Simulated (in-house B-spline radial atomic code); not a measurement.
# Ts⁴⁵⁺: excited configurations

Aim: the energies of several excited configurations of Ts⁴⁵⁺ above a reference configuration, each from its own self-consistent run.

Method: Dirac-Hartree-Fock, average of configuration, Fermi nucleus, basis-set limit. Code: in-house B-spline radial atomic code version 1.

## Step 1: Starting point

```
element       : tennessine (Z = 117)
charge        : +45
electrons     : 72
configuration : [Xe] 4f14 5d4
Hamiltonian   : Dirac-Coulomb
nucleus       : Fermi, rms radius 6.129 fm
```

Outer shells as boxes (Hund's rule):

[Xe] 4f14 5d4
```
[Xe] core
4f [↑↓][↑↓][↑↓][↑↓][↑↓][↑↓][↑↓]
5d [↑ ][↑ ][↑ ][↑ ][  ]
```

The boxes draw the filling by Hund's rule, which heavy ions in jj coupling don't follow; these runs average over all states of the configuration.

The configuration is taken from the isoelectronic series, and need not be the lowest at this charge.

Settings, as recorded:

```ini
Z = 117
electrons = 72.0
configuration = [Xe] 4f14 5d4
hamiltonian = dirac
method = hf
spin_polarised = False
nucleus = fermi
rms_radius = 6.128898200322215
mass_number = 294
atomic_mass = 294.21084
speed_of_light = 137.035999084
```

This reference run was done before. Its total energy is -52418.767929 hartree, and its levels are (the highest eight at most):

```csv
orbital,occupation,energy (eV),<r> (bohr)
4d5/2,6,-3408.48,0.2498
4f5/2,6,-2869.13,0.2277
4f7/2,8,-2821.25,0.2328
5s1/2,2,-2492.01,0.3978
5p1/2,2,-2359.13,0.3990
5p3/2,4,-2009.68,0.4645
5d3/2,1.6,-1817.04,0.4709
5d5/2,2.4,-1763.47,0.4869
```

## Step 2: [Kr] 4d10 4f14 5s2 5p5 5d4 9s1

The settings differ from step 1 so:

```diff
@@ -2,3 +2,3 @@
 electrons = 72.0
-configuration = [Xe] 4f14 5d4
+configuration = [Kr] 4d10 4f14 5s2 5p5 5d4 9s1
 hamiltonian = dirac
```

The program writes no log. Results of the run, from its result record (rounded, main fields):

```text
{
  "status": "converged",
  "scf [iteration, energy, orbital gradient]": [
    [1, -52044.8305152, 12.3],
    [2, -52330.8164685, 3.52],
    [3, -52355.8247244, 1.25],
    [4, -52359.0402726, 0.437],
    [5, -52359.4474257, 0.131],
    [6, -52359.4912676, 0.00227],
    [7, -52359.4912782, 8.2e-05],
    [8, -52359.4912782, 5.28e-06],
    [9, -52359.4912782, 9.65e-08]
  ],
  "energy [hartree]": {"total": -52359.4912782, "kinetic": 79449.2114583, "nuclear": -144677.71191, "coulomb": 13529.8109061, "exact_exchange": -660.801732438},
  "breit [hartree]": {"gaunt": 105.1104, "retardation": -10.37842, "frequency_dependence": -3.082923},
  "qed [hartree]": {"uehling": -43.65436, "wichmann_kroll": 2.811825},
  "recoil [hartree]": 0.04394304,
  "orbitals [hartree, bohr; first row names the columns]": [
    ["name", "occ", "eps", "<r>"],
    ["1s1/2", 2.0, -8051.1255, 0.0089871],
    ["2s1/2", 2.0, -1732.5373, 0.03679],
    ["2p1/2", 2.0, -1694.7447, 0.02806],
    ["2p3/2", 4.0, -1178.923, 0.042381],
    ["3s1/2", 2.0, -518.72682, 0.098235],
    ["3p1/2", 2.0, -499.38743, 0.09028],
    ["3p3/2", 4.0, -372.43384, 0.11558],
    ["3d3/2", 4.0, -341.49031, 0.098356],
    ["3d5/2", 6.0, -321.21119, 0.10503],
    ["4s1/2", 2.0, -195.57901, 0.20983],
    ["4p1/2", 2.0, -185.79066, 0.20484],
    ["4p3/2", 4.0, -148.05771, 0.24825],
    ["4d3/2", 4.0, -132.69188, 0.23851],
    ["4d5/2", 6.0, -126.81511, 0.24952],
    ["4f5/2", 6.0, -107.02524, 0.22731],
    ["4f7/2", 8.0, -105.26151, 0.23237],
    ["5s1/2", 2.0, -92.751701, 0.39647],
    ["5p1/2", 1.6667, -87.978637, 0.39755],
    ["5p3/2", 3.3333, -75.042797, 0.4622],
    ["5d3/2", 1.6, -67.902537, 0.46866],
    ["5d5/2", 2.4, -65.903383, 0.4844],
    ["9s1/2", 1.0, -18.821744, 1.839]
  ],
  "sum_r [bohr^k]": {"-1": 1237.991, "1": 16.42412, "2": 8.491762},
  "energy_minus_base [hartree]": 59.2766507
}
```

It took 1.8 s on 1 thread, shared host.

energy_minus_base is the energy less that of the reference run.

## Step 3: Run with [Kr] 4d10 4f14 5s2 5p5 5d4 7f1

The settings differ from step 2 so:

```diff
@@ -2,3 +2,3 @@
 electrons = 72.0
-configuration = [Kr] 4d10 4f14 5s2 5p5 5d4 9s1
+configuration = [Kr] 4d10 4f14 5s2 5p5 5d4 7f1
 hamiltonian = dirac
```

Main fields:

```text
{
  "status": "converged",
  "scf [iteration, energy, orbital gradient]": [
    [1, -52053.1204468, 12.3],
    [2, -52336.51001, 3.54],
    [3, -52362.616086, 1.24],
    [4, -52365.9445814, 0.427],
    [5, -52366.3540357, 0.134],
    [6, -52366.4010962, 0.00254],
    [7, -52366.4011089, 8.77e-05],
    [8, -52366.4011089, 4.88e-06],
    [9, -52366.4011089, 7.7e-08]
  ],
  "energy [hartree]": {"total": -52366.4011089, "kinetic": 79450.8578158, "nuclear": -144710.138553, "coulomb": 13553.7546965, "exact_exchange": -660.87506845},
  "breit [hartree]": {"gaunt": 105.1019, "retardation": -10.37788, "frequency_dependence": -3.083026},
  "qed [hartree]": {"uehling": -43.64694, "wichmann_kroll": 2.8114},
  "recoil [hartree]": 0.04393918,
  "orbitals [hartree, bohr; first row names the columns]": [
    ["name", "occ", "eps", "<r>"],
    ["1s1/2", 2.0, -8050.8015, 0.0089871],
    ["2s1/2", 2.0, -1732.1851, 0.03679],
    ["2p1/2", 2.0, -1694.4018, 0.02806],
    ["2p3/2", 4.0, -1178.5701, 0.04238],
    ["3s1/2", 2.0, -518.36198, 0.098237],
    ["3p1/2", 2.0, -499.02621, 0.090281],
    ["3p3/2", 4.0, -372.07505, 0.11558],
    ["3d3/2", 4.0, -341.13054, 0.098358],
    ["3d5/2", 6.0, -320.85162, 0.10503],
    ["4s1/2", 2.0, -195.23548, 0.20985],
    ["4p1/2", 2.0, -185.44946, 0.20486],
    ["4p3/2", 4.0, -147.726, 0.24829],
    ["4d3/2", 4.0, -132.35908, 0.23855],
    ["4d5/2", 6.0, -126.4845, 0.24957],
    ["4f5/2", 6.0, -106.68978, 0.22736],
    ["4f7/2", 8.0, -104.92712, 0.23242],
    ["5s1/2", 2.0, -92.445382, 0.39661],
    ["5p1/2", 1.6667, -87.676307, 0.39767],
    ["5p3/2", 3.3333, -74.75126, 0.46241],
    ["5d3/2", 1.6, -67.61335, 0.46891],
    ["5d5/2", 2.4, -65.616768, 0.48468],
    ["7f5/2", 0.42857, -25.825863, 1.2124],
    ["7f7/2", 0.57143, -25.662741, 1.2208]
  ],
  "sum_r [bohr^k]": {"-1": 1238.268, "1": 15.80599, "2": 6.404891},
  "energy_minus_base [hartree]": 52.36682
}
```

It took 1 s on 1 thread, shared host.

Radial density 4πr²n(r) and radial functions P(r) = rR(r):

```csv
r (bohr),4πr²n,5p3/2,5d5/2,7f7/2
0.00119,115.4,0.0131,0.0001,0.0000
0.00183,159.0,0.0275,0.0004,0.0000
0.00281,200.7,0.0563,0.0012,0.0000
0.00433,225.0,0.1120,0.0039,0.0000
0.00666,216.7,0.2106,0.0123,0.0001
0.0102,188.8,0.3619,0.0365,0.0006
0.0158,191.4,0.5440,0.1038,0.0028
0.0243,233.3,0.6149,0.2584,0.0119
0.0373,220.7,0.3237,0.5323,0.0451
0.0574,204.4,-0.4121,0.7991,0.1443
0.0884,241.0,-0.8155,0.5730,0.3524
0.136,168.0,0.2182,-0.4813,0.5423
0.209,184.6,1.1324,-1.0592,0.2411
0.322,86.50,-0.6274,0.5020,-0.5736
0.495,36.10,-1.7926,1.7498,-0.1636
0.762,3.760,-0.5598,0.7008,0.7946
1.17,0.9681,-0.0243,0.0443,-0.9677
1.80,0.3124,-0.0001,0.0002,-0.5660
2.78,0.0001700,0.0000,0.0000,-0.0134
4.27,1.685e-11,0.0000,0.0000,0.0000
```

On the record's full grid the radial density has clear maxima near r = 0.0054, 0.030, 0.088, 0.21, 1.5 bohr.

X-ray form factor of the spherical density:

```csv
sinθ/λ (1/Å),f (electrons)
0,72.000
0.1,71.535
0.2,70.224
0.3,68.265
0.4,65.870
0.6,60.285
0.8,54.029
1,47.690
1.4,36.982
1.8,29.247
2.5,20.468
4,12.756
6,8.201
```

## Step 4: Configuration [Xe] 4f13 5d4 8g1

The settings differ from step 3 so:

```diff
@@ -2,3 +2,3 @@
 electrons = 72.0
-configuration = [Kr] 4d10 4f14 5s2 5p5 5d4 7f1
+configuration = [Xe] 4f13 5d4 8g1
 hamiltonian = dirac
```

Main fields:

```text
{
  "status": "converged",
  "scf [iteration, energy, orbital gradient]": [
    [1, -52020.9514515, 11.2],
    [2, -52305.8159438, 2.93],
    [3, -52328.8511799, 1.07],
    [4, -52331.8916, 0.394],
    [5, -52332.2936873, 0.104],
    [6, -52332.333527, 0.00221],
    [7, -52332.3335345, 0.000137],
    [8, -52332.3335345, 5.83e-06],
    [9, -52332.3335345, 7.79e-08]
  ],
  "energy [hartree]": {"total": -52332.3335345, "kinetic": 79445.4258997, "nuclear": -144577.146906, "coulomb": 13457.1735739, "exact_exchange": -657.786102312},
  "breit [hartree]": {"gaunt": 105.1922, "retardation": -10.39216, "frequency_dependence": -3.093373},
  "qed [hartree]": {"uehling": -43.66088, "wichmann_kroll": 2.81246},
  "recoil [hartree]": 0.04391756,
  "orbitals [hartree, bohr; first row names the columns]": [
    ["name", "occ", "eps", "<r>"],
    ["1s1/2", 2.0, -8052.0768, 0.0089872],
    ["2s1/2", 2.0, -1733.7482, 0.036792],
    ["2p1/2", 2.0, -1695.906, 0.028062],
    ["2p3/2", 4.0, -1180.1831, 0.042384],
    ["3s1/2", 2.0, -520.1337, 0.098229],
    ["3p1/2", 2.0, -500.79031, 0.090271],
    ["3p3/2", 4.0, -373.81491, 0.11554],
    ["3d3/2", 4.0, -342.86077, 0.09833],
    ["3d5/2", 6.0, -322.58287, 0.10499],
    ["4s1/2", 2.0, -196.6326, 0.20947],
    ["4p1/2", 2.0, -186.86081, 0.2043],
    ["4p3/2", 4.0, -148.93146, 0.24731],
    ["4d3/2", 4.0, -133.56057, 0.23781],
    ["4d5/2", 6.0, -127.63761, 0.24871],
    ["5s1/2", 2.0, -93.299626, 0.39532],
    ["5p1/2", 2.0, -88.408199, 0.39628],
    ["5p3/2", 4.0, -75.331738, 0.46084],
    ["4f5/2", 5.5714, -108.04394, 0.22621],
    ["4f7/2", 7.4286, -106.26047, 0.2312],
    ["5d3/2", 1.6, -68.237434, 0.4664],
    ["5d5/2", 2.4, -66.221634, 0.48221],
    ["8g7/2", 0.44444, -17.763133, 1.7186],
    ["8g9/2", 0.55556, -17.732266, 1.7223]
  ],
  "sum_r [bohr^k]": {"-1": 1237.132, "1": 16.46851, "2": 8.211654},
  "energy_minus_base [hartree]": 86.4343945
}
```

Wall time 1.2 s (1 thread, shared host).

## Step 5: Configuration [Kr] 4d10 4f14 5s2 5p5 5d4 6g1

The settings differ from step 4 so:

```diff
@@ -2,3 +2,3 @@
 electrons = 72.0
-configuration = [Xe] 4f13 5d4 8g1
+configuration = [Kr] 4d10 4f14 5s2 5p5 5d4 6g1
 hamiltonian = dirac
```

Main fields:

```text
{
  "status": "converged",
  "scf [iteration, energy, orbital gradient]": [
    [1, -52057.9853013, 12.3],
    [2, -52343.8169801, 3.53],
    [3, -52369.0669484, 1.25],
    [4, -52372.3083881, 0.435],
    [5, -52372.7170401, 0.132],
    [6, -52372.7614654, 0.00234],
    [7, -52372.7614765, 0.000106],
    [8, -52372.7614765, 5.83e-06],
    [9, -52372.7614765, 9.78e-08]
  ],
  "energy [hartree]": {"total": -52372.7614765, "kinetic": 79456.8587239, "nuclear": -144747.309787, "coulomb": 13578.7263259, "exact_exchange": -661.036739215},
  "breit [hartree]": {"gaunt": 105.0953, "retardation": -10.37707, "frequency_dependence": -3.082994},
  "qed [hartree]": {"uehling": -43.64688, "wichmann_kroll": 2.811395},
  "recoil [hartree]": 0.04394539,
  "orbitals [hartree, bohr; first row names the columns]": [
    ["name", "occ", "eps", "<r>"],
    ["1s1/2", 2.0, -8050.4833, 0.0089871],
    ["2s1/2", 2.0, -1731.8655, 0.03679],
    ["2p1/2", 2.0, -1694.0828, 0.02806],
    ["2p3/2", 4.0, -1178.2497, 0.04238],
    ["3s1/2", 2.0, -518.0228, 0.098234],
    ["3p1/2", 2.0, -498.69003, 0.090277],
    ["3p3/2", 4.0, -371.72649, 0.11558],
    ["3d3/2", 4.0, -340.78983, 0.098351],
    ["3d5/2", 6.0, -320.50802, 0.10503],
    ["4s1/2", 2.0, -194.85878, 0.20985],
    ["4p1/2", 2.0, -185.0744, 0.20486],
    ["4p3/2", 4.0, -147.35175, 0.2483],
    ["4d3/2", 4.0, -131.98705, 0.23857],
    ["4d5/2", 6.0, -126.11325, 0.2496],
    ["4f5/2", 6.0, -106.32043, 0.22739],
    ["4f7/2", 8.0, -104.55744, 0.23245],
    ["5s1/2", 2.0, -92.10562, 0.39679],
    ["5p1/2", 1.6667, -87.337517, 0.39788],
    ["5p3/2", 3.3333, -74.432971, 0.46272],
    ["5d3/2", 1.6, -67.29743, 0.46931],
    ["5d5/2", 2.4, -65.305415, 0.48512],
    ["6g7/2", 0.44444, -32.13394, 0.84505],
    ["6g9/2", 0.55556, -32.064354, 0.84773]
  ],
  "sum_r [bohr^k]": {"-1": 1238.586, "1": 15.43941, "2": 5.553263},
  "energy_minus_base [hartree]": 46.0064524
}
```

Run time: 1.1 s. Hardware: 1 thread, shared host.

## Step 6: Run with [Kr] 4d9 4f14 5s2 5p6 5d4 5g1

The settings differ from step 5 so:

```diff
@@ -2,3 +2,3 @@
 electrons = 72.0
-configuration = [Kr] 4d10 4f14 5s2 5p5 5d4 6g1
+configuration = [Kr] 4d9 4f14 5s2 5p6 5d4 5g1
 hamiltonian = dirac
```

Main fields:

```text
{
  "status": "converged",
  "scf [iteration, energy, orbital gradient]": [
    [1, -52020.8220916, 10.7],
    [2, -52309.2057852, 3.4],
    [3, -52334.8709254, 1.13],
    [4, -52338.1472353, 0.399],
    [5, -52338.5618807, 0.126],
    [6, -52338.6060072, 0.00221],
    [7, -52338.606023, 0.00017],
    [8, -52338.606023, 4.55e-06],
    [9, -52338.606023, 4.75e-08]
  ],
  "energy [hartree]": {"total": -52338.606023, "kinetic": 79442.7190754, "nuclear": -144674.678987, "coulomb": 13550.8599855, "exact_exchange": -657.506096491},
  "breit [hartree]": {"gaunt": 105.0511, "retardation": -10.37101, "frequency_dependence": -3.090411},
  "qed [hartree]": {"uehling": -43.66157, "wichmann_kroll": 2.812499},
  "recoil [hartree]": 0.04390504,
  "orbitals [hartree, bohr; first row names the columns]": [
    ["name", "occ", "eps", "<r>"],
    ["1s1/2", 2.0, -8051.2453, 0.0089872],
    ["2s1/2", 2.0, -1732.7672, 0.036789],
    ["2p1/2", 2.0, -1694.9773, 0.028059],
    ["2p3/2", 4.0, -1179.144, 0.042377],
    ["3s1/2", 2.0, -518.71499, 0.098208],
    ["3p1/2", 2.0, -499.41344, 0.090247],
    ["3p3/2", 4.0, -372.36246, 0.11551],
    ["3d3/2", 4.0, -341.4628, 0.098394],
    ["3d5/2", 6.0, -321.15742, 0.10507],
    ["4s1/2", 2.0, -195.10368, 0.20953],
    ["4p1/2", 2.0, -185.30334, 0.20436],
    ["4p3/2", 4.0, -147.42743, 0.24753],
    ["4d3/2", 3.6, -132.19861, 0.23786],
    ["4d5/2", 5.4, -126.2927, 0.24877],
    ["4f5/2", 6.0, -106.52816, 0.22659],
    ["4f7/2", 8.0, -104.7517, 0.2316],
    ["5s1/2", 2.0, -92.089141, 0.39632],
    ["5p1/2", 2.0, -87.20529, 0.39739],
    ["5p3/2", 4.0, -74.23445, 0.46256],
    ["5d3/2", 1.6, -67.149942, 0.46869],
    ["5d5/2", 2.4, -65.157435, 0.48472],
    ["5g7/2", 0.44444, -47.310711, 0.48817],
    ["5g9/2", 0.55556, -47.197991, 0.49088]
  ],
  "sum_r [bohr^k]": {"-1": 1237.965, "1": 15.25066, "2": 5.138134},
  "energy_minus_base [hartree]": 80.1619059
}
```

It took 1 s on 1 thread, shared host.

## Step 7: The excitation energies

| net move | configuration | energy above the reference (eV) | largest <r> (bohr) |
| --- | --- | --- | --- |
| 5p → 6g | [Kr] 4d10 4f14 5s2 5p5 5d4 6g1 | 1251.90 | 0.848 |
| 5p → 7f | [Kr] 4d10 4f14 5s2 5p5 5d4 7f1 | 1424.97 | 1.22 |
| 5p → 9s | [Kr] 4d10 4f14 5s2 5p5 5d4 9s1 | 1613.00 | 1.84 |
| 4d → 5g | [Kr] 4d9 4f14 5s2 5p6 5d4 5g1 | 2181.32 | 0.491 |
| 4f → 8g | [Xe] 4f13 5d4 8g1 | 2352.00 | 1.72 |

Quantum defects of the promoted electron, δ = n − ζ/√(−2ε) with ζ = 46 and ε its orbital energy in hartree:

| promotion | δ |
| --- | --- |
| 5p → 6g | 0.259 |
| 5p → 7f | 0.588 |
| 5p → 9s | 1.503 |
| 4f → 8g | 0.279 |

**Reading.** The energies run from 1251.90 eV (5p → 6g) to 2352.00 eV (4f → 8g). Koopmans' estimate of the ionisation threshold is 1763.47 eV; 2 configurations exceed it by over 2 % and could autoionise. Two partly filled shells share a symmetry and can mix in the average, which may lower the energy, for: 4d → 5g. These are averages over configurations, without correlation, not spectroscopic levels.
